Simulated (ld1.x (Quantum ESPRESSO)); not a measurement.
**Ra: a TM potential and its near relatives**

One potential is built and tested. Then a few of its settings are changed, to learn what that costs or gains.

Program: ld1.x (Quantum ESPRESSO) 7.5. Reference atom: PBE, scalar-relativistic, spherical and spin-unpolarised. All values are calculated.

1 further run of the same task is left out (set aside as unsound or not needed).

## (1) Settings

Typed settings, in words:

```json
{
  "element": "radium (Ra, Z = 88)",
  "type": "norm-conserving Troullier–Martins (Kleinman–Bylander form)",
  "frozen core": "[Rn]",
  "valence charge": "2",
  "reference configuration": "6d0 7s1 7p0 (charge +1)",
  "partial waves": "7s (bound): rc 3.65 bohr; 7p (bound, empty): rc 3.80 bohr; 6d (bound, empty): rc 3.55 bohr",
  "local potential": "all-electron potential smoothed inside 3.20 bohr (lloc = -1)",
  "core correction": "not asked for"
}
```

An earlier all-electron run gives the scale for the radii.

All-electron outer shells of the reference configuration (PBE, scalar-relativistic, ld1.x):

```tsv
shell	level (eV)	outermost node (bohr)	outermost maximum (bohr)
6p	-22.20	0.98	1.84
7s	-7.71	1.98	3.80
6d	-6.12	1.22	2.82
7p	-4.66	2.51	5.07
5f	-2.32	0.49	1.49
```

## (2) The first potential

Input file Ra.in:

```
 &input
   title='Ra', zed=88., rel=1, dft='PBE', iswitch=3,
   config='[Rn] 6d0 7s1 7p0',
   nld=3, rlderiv=4.10, eminld=-3.0, emaxld=5.0, deld=0.02
 /
 &inputp
   pseudotype=2, tm=.true., lloc=-1, rcloc=3.20,
   nlcc=.false.,
   file_pseudopw='Ra.UPF', file_wfcaegen='ae.wfc', file_wfcncgen='nc.wfc', file_beta='beta', file_chi='chi'
 /
3
7S  1  0   1.00   0.00  3.65  3.65  0.0
7P  2  1   0.00   0.00  3.80  3.80  0.0
6D  3  2   0.00   0.00  3.55  3.55  0.0
 &test
   configts(1)='6d0 7s1 7p0'
 /
```

Command:

```console
ld1.x < Ra.in > Ra.out
```

What the program wrote to Ra.out (without the banner and most projector matrices):

```text
     Program LD1 v.7.5
     --------------------------- All-electron run ----------------------------

     Ra
     scalar relativistic calculation

     atomic number is 88.00
     dft =PBE   lsd =0 sic =0 latt =0  beta=0.20 tr2=1.0E-14
     Exchange-correlation= PBE
                           (   1   4   3   4   0   0   0)
     mesh =1287 r(mesh) =  99.25211 a.u. xmin = -7.00 dx = 0.01250
     1 Ry =  13.60569312 eV, c = 137.03599908

     n l     nl                  e(Ry)          e(Ha)          e(eV)
     1 0     1S 1( 2.00)     -7662.2224     -3831.1112   -104249.8460
     2 0     2S 1( 2.00)     -1408.4669      -704.2334    -19163.1679
     2 1     2P 1( 6.00)     -1186.1933      -593.0966    -16138.9817
     3 0     3S 1( 2.00)      -349.6927      -174.8463     -4757.8115
     3 1     3P 1( 6.00)      -287.2814      -143.6407     -3908.6631
     4 0     4S 1( 2.00)       -86.1139       -43.0569     -1171.6389
     4 1     4P 1( 6.00)       -65.7036       -32.8518      -893.9435
     3 2     3D 1(10.00)      -229.5703      -114.7851     -3123.4627
     5 0     5S 1( 2.00)       -18.2409        -9.1205      -248.1805
     5 1     5P 1( 6.00)       -12.1525        -6.0762      -165.3429
     4 2     4D 1(10.00)       -43.9554       -21.9777      -598.0436
     6 0     6S 1( 2.00)        -2.9874        -1.4937       -40.6456
     5 2     5D 1(10.00)        -5.5063        -2.7531       -74.9169
     4 3     4F 1(14.00)       -20.4502       -10.2251      -278.2395
     6 1     6P 1( 6.00)        -1.6314        -0.8157       -22.1958
     6 2     6D 1( 0.00)        -0.4499        -0.2249        -6.1209
     7 0     7S 1( 1.00)        -0.5664        -0.2832        -7.7065
     7 1     7P 1( 0.00)        -0.3422        -0.1711        -4.6562

     final scf error:  7.7E-15 reached in  25 iterations

     Etot =  -49948.229465 Ry,  -24974.114732 Ha, -679580.282135 eV

     Ekin =   57794.265954 Ry,   28897.132977 Ha,  786331.046839 eV
     Encl = -125637.719640 Ry,  -62818.859820 Ha,-1709388.258088 eV
     Eh   =   18767.486976 Ry,    9383.743488 Ha,  255344.668481 eV
     Exc  =    -872.262755 Ry,    -436.131377 Ha,  -11867.739367 eV

     normalization and overlap integrals

     s(1S/1S) =  1.000000  <r> =   0.0145  <r2> =    0.0003  r(max) =   0.0087
     s(2S/2S) =  1.000000  <r> =   0.0612  <r2> =    0.0044  r(max) =   0.0516
     s(2P/2P) =  1.000000  <r> =   0.0564  <r2> =    0.0039  r(max) =   0.0438
     s(3S/3S) =  1.000000  <r> =   0.1578  <r2> =    0.0285  r(max) =   0.1455
     s(3P/3P) =  1.000000  <r> =   0.1611  <r2> =    0.0301  r(max) =   0.1474
     s(4S/4S) =  1.000000  <r> =   0.3438  <r2> =    0.1333  r(max) =   0.3239
     s(4P/4P) =  1.000000  <r> =   0.3687  <r2> =    0.1543  r(max) =   0.3448
     s(3D/3D) =  1.000000  <r> =   0.1463  <r2> =    0.0250  r(max) =   0.1207
     s(5S/5S) =  1.000000  <r> =   0.7314  <r2> =    0.5980  r(max) =   0.6857
     s(5P/5P) =  1.000000  <r> =   0.8255  <r2> =    0.7652  r(max) =   0.7673
     s(4D/4D) =  1.000000  <r> =   0.3842  <r2> =    0.1700  r(max) =   0.3491
     s(6S/6S) =  1.000000  <r> =   1.6723  <r2> =    3.1273  r(max) =   1.5260
     s(5D/5D) =  1.000000  <r> =   0.9956  <r2> =    1.1293  r(max) =   0.8804
     s(4F/4F) =  1.000000  <r> =   0.3877  <r2> =    0.1772  r(max) =   0.3081
     s(6P/6P) =  1.000000  <r> =   2.0822  <r2> =    4.8851  r(max) =   1.8407
     s(6D/6D) =  1.000000  <r> =   3.5711  <r2> =   14.8534  r(max) =   2.8156
     s(7S/7S) =  1.000000  <r> =   4.2983  <r2> =   20.6699  r(max) =   3.8006
     s(7P/7P) =  1.000000  <r> =   5.6965  <r2> =   36.2502  r(max) =   5.0666

     ------------------------ End of All-electron run ------------------------

     --------------------- Generating NC pseudopotential ---------------------

      Generating local potential from pseudized AE potential:
      Matching radius rcloc =   3.2000

      Local pseudo, rcloc= 3.231 Estimated cut-off energy=     2.27 Ry

      Wfc   7S  rcut= 3.661  Using Troullier-Martins method

      Wfc   7P  rcut= 3.753  Using Troullier-Martins method

      Wfc   6D  rcut= 3.570  Using Troullier-Martins method

     ------------------- End of pseudopotential generation -------------------

     [... the all-electron block is printed once more ...]


     Computing logarithmic derivative in   4.12239
     Computing logarithmic derivative in   4.12239
     Computing the partial wave expansion
     R is outside the sphere for l=    0 j= 0.00
     R is outside the sphere for l=    1 j= 0.00
     R is outside the sphere for l=    2 j= 0.00

     ---------------------- Testing the pseudopotential ----------------------

     Ra
     scalar relativistic calculation

     atomic number is 88.00   valence charge is  2.00
     dft =PBE   lsd =0 sic =0 latt =0  beta=0.20 tr2=1.0E-14
     mesh =1287 r(mesh) =  99.25211 xmin = -7.00 dx = 0.01250

     n l     nl             e AE (Ry)        e PS (Ry)    De AE-PS (Ry)
     3 2     6D   1( 0.00)       -0.44988       -0.44988        0.00000
     1 0     7S   1( 1.00)       -0.56642       -0.56642        0.00000
     2 1     7P   1( 0.00)       -0.34223       -0.34223       -0.00000

     eps = 1.2E-15  iter =  6

     Etot =  -49948.229465 Ry,  -24974.114732 Ha, -679580.282135 eV
     Etotps =    -0.716625 Ry,      -0.358312 Ha,      -9.750179 eV

     Ekin =       0.163132 Ry,       0.081566 Ha,       2.219525 eV
     Encl =      -1.142333 Ry,      -0.571167 Ha,     -15.542232 eV
     Ehrt =       0.208450 Ry,       0.104225 Ha,       2.836112 eV
     Ecxc =      -0.202768 Ry,      -0.101384 Ha,      -2.758803 eV
     Epseu=       0.256894 Ry,       0.128447 Ha,       3.495218 eV

     ---------------------- End of pseudopotential test ----------------------
```

Wall time 3.9 s (1 thread, shared host). This counts the later configuration tests of the new file too.

Partial waves on a coarse radial grid (AE all-electron, PS pseudo):

| r (bohr) | 7s AE | 7s PS |
| --- | --- | --- |
| 0.190 | -0.0354 | 0.0106 |
| 0.380 | -0.0068 | 0.0218 |
| 0.570 | 0.1802 | 0.0339 |
| 0.760 | 0.0764 | 0.0477 |
| 0.950 | -0.1160 | 0.0636 |
| 1.140 | -0.2481 | 0.0824 |
| 1.330 | -0.2868 | 0.1049 |
| 1.520 | -0.2490 | 0.1316 |
| 1.710 | -0.1626 | 0.1634 |
| 1.900 | -0.0519 | 0.2006 |
| 2.090 | 0.0651 | 0.2432 |
| 2.280 | 0.1768 | 0.2907 |
| 2.470 | 0.2766 | 0.3414 |
| 2.660 | 0.3611 | 0.3931 |
| 2.850 | 0.4297 | 0.4426 |
| 3.040 | 0.4826 | 0.4864 |
| 3.230 | 0.5211 | 0.5218 |
| 3.420 | 0.5468 | 0.5468 |
| 3.610 | 0.5615 | 0.5615 |
| 3.800 | 0.5667 | 0.5667 |
| 3.990 | 0.5639 | 0.5639 |
| 4.180 | 0.5547 | 0.5547 |
| 4.370 | 0.5403 | 0.5403 |
| 4.560 | 0.5217 | 0.5217 |
| 4.750 | 0.5001 | 0.5001 |
| 4.940 | 0.4762 | 0.4762 |

## (3) Testing the new file in other configurations

Input file Ra.test.in:

```
 &input
   title='Ra', zed=88., rel=1, dft='PBE', iswitch=2,
   config='[Rn] 6d0 7s1 7p0'
 /
 &test
   file_pseudo='Ra.UPF', nconf=8,
   configts(1)='6d0 7s1 7p0',
   configts(2)='6d0 7s2 7p0',
   configts(3)='6d0 7s1.5 7p0',
   configts(4)='6d0 7s1 7p1',
   configts(5)='6d0 7s0 7p1',
   configts(6)='6d0.5 7s1.5 7p0',
   configts(7)='6d0 7s0 7p2',
   configts(8)='6d1 7s0 7p0'
 /
```

Command:

```console
ld1.x < Ra.test.in > Ra.test.out
```

Ra.test.out, the pseudopotential blocks, each with the warnings that came before it:

```text
     ---------------------- Testing the pseudopotential ----------------------

     Ra
     scalar relativistic calculation

     atomic number is 88.00   valence charge is  2.00
     dft =PBE   lsd =0 sic =0 latt =0  beta=0.20 tr2=1.0E-14
     mesh =1287 r(mesh) =  99.25211 xmin = -7.00 dx = 0.01250

     n l     nl             e AE (Ry)        e PS (Ry)    De AE-PS (Ry)
     3 2     6D   1( 0.00)       -0.44988       -0.44988        0.00000
     1 0     7S   1( 1.00)       -0.56642       -0.56642        0.00000
     2 1     7P   1( 0.00)       -0.34223       -0.34223       -0.00000

     eps = 2.6E-16  iter =  4

     Etot =  -49948.229465 Ry,  -24974.114732 Ha, -679580.282135 eV
     Etotps =    -0.716625 Ry,      -0.358312 Ha,      -9.750179 eV

     Ekin =       0.163132 Ry,       0.081566 Ha,       2.219525 eV
     Encl =      -1.142333 Ry,      -0.571166 Ha,     -15.542232 eV
     Ehrt =       0.208450 Ry,       0.104225 Ha,       2.836112 eV
     Ecxc =      -0.202768 Ry,      -0.101384 Ha,      -2.758803 eV
     Epseu=       0.256894 Ry,       0.128447 Ha,       3.495218 eV

     ---------------------- End of pseudopotential test ----------------------

     Warning: n=2, l=1 expected 0 nodes, found 1
     ---------------------- Testing the pseudopotential ----------------------

     Ra
     [...]
     n l     nl             e AE (Ry)        e PS (Ry)    De AE-PS (Ry)
     3 2     6D   1( 0.00)       -0.09640       -0.10191        0.00550  !
     1 0     7S   1( 2.00)       -0.24118       -0.24361        0.00244
     2 1     7P   1( 0.00)       -0.07414       -0.07414        0.00000

     eps = 7.5E-15  iter = 29

     Etot =  -49948.629694 Ry,  -24974.314847 Ha, -679585.727525 eV
     Etotps =    -1.119443 Ry,      -0.559722 Ha,     -15.230802 eV
     dEtot_ae =      -0.400229 Ry
     dEtot_ps =      -0.402818 Ry,   Delta E=       0.002590 Ry

     [...]
     ---------------------- End of pseudopotential test ----------------------

     ---------------------- Testing the pseudopotential ----------------------

     Ra
     [...]
     n l     nl             e AE (Ry)        e PS (Ry)    De AE-PS (Ry)
     3 2     6D   1( 0.00)       -0.26505       -0.27057        0.00552  !
     1 0     7S   1( 1.50)       -0.39858       -0.40169        0.00311
     2 1     7P   1( 0.00)       -0.20243       -0.20073       -0.00171

     eps = 7.2E-15  iter = 35

     Etot =  -49948.470269 Ry,  -24974.235134 Ha, -679583.558436 eV
     Etotps =    -0.958530 Ry,      -0.479265 Ha,     -13.041463 eV
     dEtot_ae =      -0.240804 Ry
     dEtot_ps =      -0.241905 Ry,   Delta E=       0.001101 Ry

     [...]
     ---------------------- End of pseudopotential test ----------------------

     ---------------------- Testing the pseudopotential ----------------------

     Ra
     [...]
     n l     nl             e AE (Ry)        e PS (Ry)    De AE-PS (Ry)
     3 2     6D   1( 0.00)       -0.16180       -0.15958       -0.00222
     1 0     7S   1( 1.00)       -0.29543       -0.29381       -0.00162
     2 1     7P   1( 1.00)       -0.11853       -0.12084        0.00231

     eps = 9.1E-15  iter = 39

     Etot =  -49948.457627 Ry,  -24974.228813 Ha, -679583.386435 eV
     Etotps =    -0.947929 Ry,      -0.473965 Ha,     -12.897233 eV
     dEtot_ae =      -0.228162 Ry
     dEtot_ps =      -0.231304 Ry,   Delta E=       0.003142 Ry

     [...]
     ---------------------- End of pseudopotential test ----------------------

     ---------------------- Testing the pseudopotential ----------------------

     Ra
     [...]
     n l     nl             e AE (Ry)        e PS (Ry)    De AE-PS (Ry)
     3 2     6D   1( 0.00)       -0.51430       -0.46100       -0.05330  !
     1 0     7S   1( 0.00)       -0.61904       -0.59148       -0.02755  !
     2 1     7P   1( 1.00)       -0.39418       -0.39376       -0.00042

     eps = 8.7E-15  iter = 42

     Etot =  -49948.004637 Ry,  -24974.002318 Ha, -679577.223196 eV
     Etotps =    -0.503556 Ry,      -0.251778 Ha,      -6.851234 eV
     dEtot_ae =       0.224828 Ry
     dEtot_ps =       0.213069 Ry,   Delta E=       0.011759 Ry

     [...]
     ---------------------- End of pseudopotential test ----------------------

     ---------------------- Testing the pseudopotential ----------------------

     Ra
     [...]
     n l     nl             e AE (Ry)        e PS (Ry)    De AE-PS (Ry)
     3 2     6D   1( 0.50)       -0.08846       -0.10031        0.01185  !
     1 0     7S   1( 1.50)       -0.23432       -0.23423       -0.00010
     2 1     7P   1( 0.00)       -0.07231       -0.07231        0.00000

     eps = 9.5E-16  iter = 19

     Etot =  -49948.557130 Ry,  -24974.278565 Ha, -679584.740251 eV
     Etotps =    -1.051237 Ry,      -0.525618 Ha,     -14.302802 eV
     dEtot_ae =      -0.327666 Ry
     dEtot_ps =      -0.334612 Ry,   Delta E=       0.006946 Ry

     [...]
     ---------------------- End of pseudopotential test ----------------------

     ---------------------- Testing the pseudopotential ----------------------

     Ra
     [...]
     n l     nl             e AE (Ry)        e PS (Ry)    De AE-PS (Ry)
     3 2     6D   1( 0.00)       -0.21885       -0.18139       -0.03746  !
     1 0     7S   1( 0.00)       -0.33993       -0.32226       -0.01767  !
     2 1     7P   1( 2.00)       -0.15347       -0.15517        0.00169

     eps = 8.0E-15  iter = 33

     Etot =  -49948.276131 Ry,  -24974.138065 Ha, -679580.917058 eV
     Etotps =    -0.776291 Ry,      -0.388146 Ha,     -10.561977 eV
     dEtot_ae =      -0.046666 Ry
     dEtot_ps =      -0.059666 Ry,   Delta E=       0.013000 Ry

     [...]
     ---------------------- End of pseudopotential test ----------------------

     ---------------------- Testing the pseudopotential ----------------------

     Ra
     [...]
     n l     nl             e AE (Ry)        e PS (Ry)    De AE-PS (Ry)
     3 2     6D   1( 1.00)       -0.40653       -0.42250        0.01598  !
     1 0     7S   1( 0.00)       -0.53072       -0.51421       -0.01651  !
     2 1     7P   1( 0.00)       -0.31751       -0.30040       -0.01711  !

     eps = 8.5E-16  iter = 12

     Etot =  -49948.109350 Ry,  -24974.054675 Ha, -679578.647889 eV
     Etotps =    -0.615877 Ry,      -0.307938 Ha,      -8.379429 eV
     dEtot_ae =       0.120115 Ry
     dEtot_ps =       0.100748 Ry,   Delta E=       0.019367 Ry

     [...]
     ---------------------- End of pseudopotential test ----------------------
```

Energies count from the reference configuration 6d0 7s1 7p0; the error is all-electron less pseudo. A star marks tests that logged a warning.

```tsv
valence configuration	charge	ΔE all-electron (eV)	error AE − PS (meV)
6d0 7s2 7p0 *	0	-5.445	+35
6d0 7s1.5 7p0	+0.5	-3.276	+15
6d0 7s1 7p1	0	-3.104	+43
6d0 7s0 7p1	+1	3.059	+160
6d0.5 7s1.5 7p0	0	-4.458	+95
6d0 7s0 7p2	0	-0.635	+177
6d1 7s0 7p0	+1	1.634	+264
```

## (4) Does it scatter like the atom?

Taken from the files of the generation run. The phase is arctan(r·u′/u) with u = r·R, unwrapped, with energies in Ry. A pole is an energy at which the radial function vanishes at the test radius. The pseudo phase is shifted by a multiple of π to meet the all-electron one at the reference energy. Levels narrower than the energy grid can be missing from the poles. n/a: a narrow level or a reset projector energy made the automatic matching unsafe. The last column is the largest difference on the grid between −1 and +1 Ry.

```tsv
channel	radius (bohr)	reference (Ry)	poles AE	poles PS	window around the reference with phases within 0.05 rad (Ry)	largest difference near zero (rad)
s	4.12	-0.57	0.41, 4.41	0.34, 2.61	n/a	n/a
p	4.12	-0.34	-1.58, 1.35	-0.44, 1.87, 4.42	-0.4 to -0.2	3.080
d	4.12	-0.45	-0.05, 2.93	-0.05, 2.77	below 1.0	0.018
```

Phases (rad) along the scan:

| E (Ry) | p AE | p PS | d AE | d PS |
| --- | --- | --- | --- | --- |
| -3.00 | 1.406 | 1.411 | 1.417 | 1.417 |
| -2.52 | 1.381 | 1.393 | 1.399 | 1.399 |
| -2.04 | 1.325 | 1.367 | 1.373 | 1.373 |
| -1.56 | -1.611 | 1.327 | 1.328 | 1.328 |
| -1.08 | -1.822 | 1.254 | 1.222 | 1.222 |
| -0.60 | -1.994 | 1.081 | 0.386 | 0.386 |
| -0.12 | -2.808 | -2.673 | -1.529 | -1.529 |
| 0.36 | -4.341 | -4.130 | -1.739 | -1.742 |
| 0.84 | -4.608 | -4.507 | -2.012 | -2.030 |
| 1.32 | -4.708 | -4.633 | -3.658 | -3.787 |
| 1.80 | -4.776 | -4.704 | -4.472 | -4.498 |
| 2.28 | -4.853 | -4.766 | -4.623 | -4.640 |
| 2.76 | -5.005 | -4.869 | -4.694 | -4.710 |
| 3.24 | -5.905 | -6.010 | -4.745 | -4.768 |
| 3.72 | -7.493 | -7.718 | -4.796 | -4.843 |
| 4.20 | -7.705 | -7.827 | -4.875 | -5.037 |
| 4.68 | -7.779 | -7.880 | -5.091 | -6.933 |

## (5) Plane-wave convergence, by spherical Bessel functions

A separate test, outside the generator: the pseudo-atom's Hamiltonian at the reference potential is diagonalised in spherical Bessel functions j_l(qr) that vanish at 20 bohr, with q² up to the cutoff.

All-electron valence levels (Ry): 7s -0.5664, 7p -0.3422, 6d -0.4499. The lowest levels of each channel (Ry) by cutoff; the last column sums, over occupied levels, occupation times the distance from the level at 400 Ry. A positive value at high cutoff is not a bound level.

| cutoff (Ry) | s #1 | s #2 | p #1 | p #2 | d #1 | f #1 | Σ f·Δε (mRy) |
| --- | --- | --- | --- | --- | --- | --- | --- |
| 6 | -1.5096 | -0.5657 | -0.3528 | -0.2504 | -0.4457 | -0.0965 | 0.8 |
| 8 | -1.6139 | -0.5664 | -0.3939 | -0.3366 | -0.4498 | -0.0967 | 0.1 |
| 10 | -1.6250 | -0.5664 | -0.4279 | -0.3408 | -0.4499 | -0.0967 | 0.1 |
| 400 | -1.6274 | -0.5665 | -0.4444 | -0.3423 | -0.4500 | -0.0967 | 0.0 |

The sum stays within 10 mRy from 6 Ry or less and within 1 mRy from 6 Ry or less. The sum leaves out empty levels, which can need more. Ghost test: ghost states, bound below the all-electron valence or empty levels of the same l: s at -22.1 eV, p at -6.0 eV.

[end of part 1 of 2]
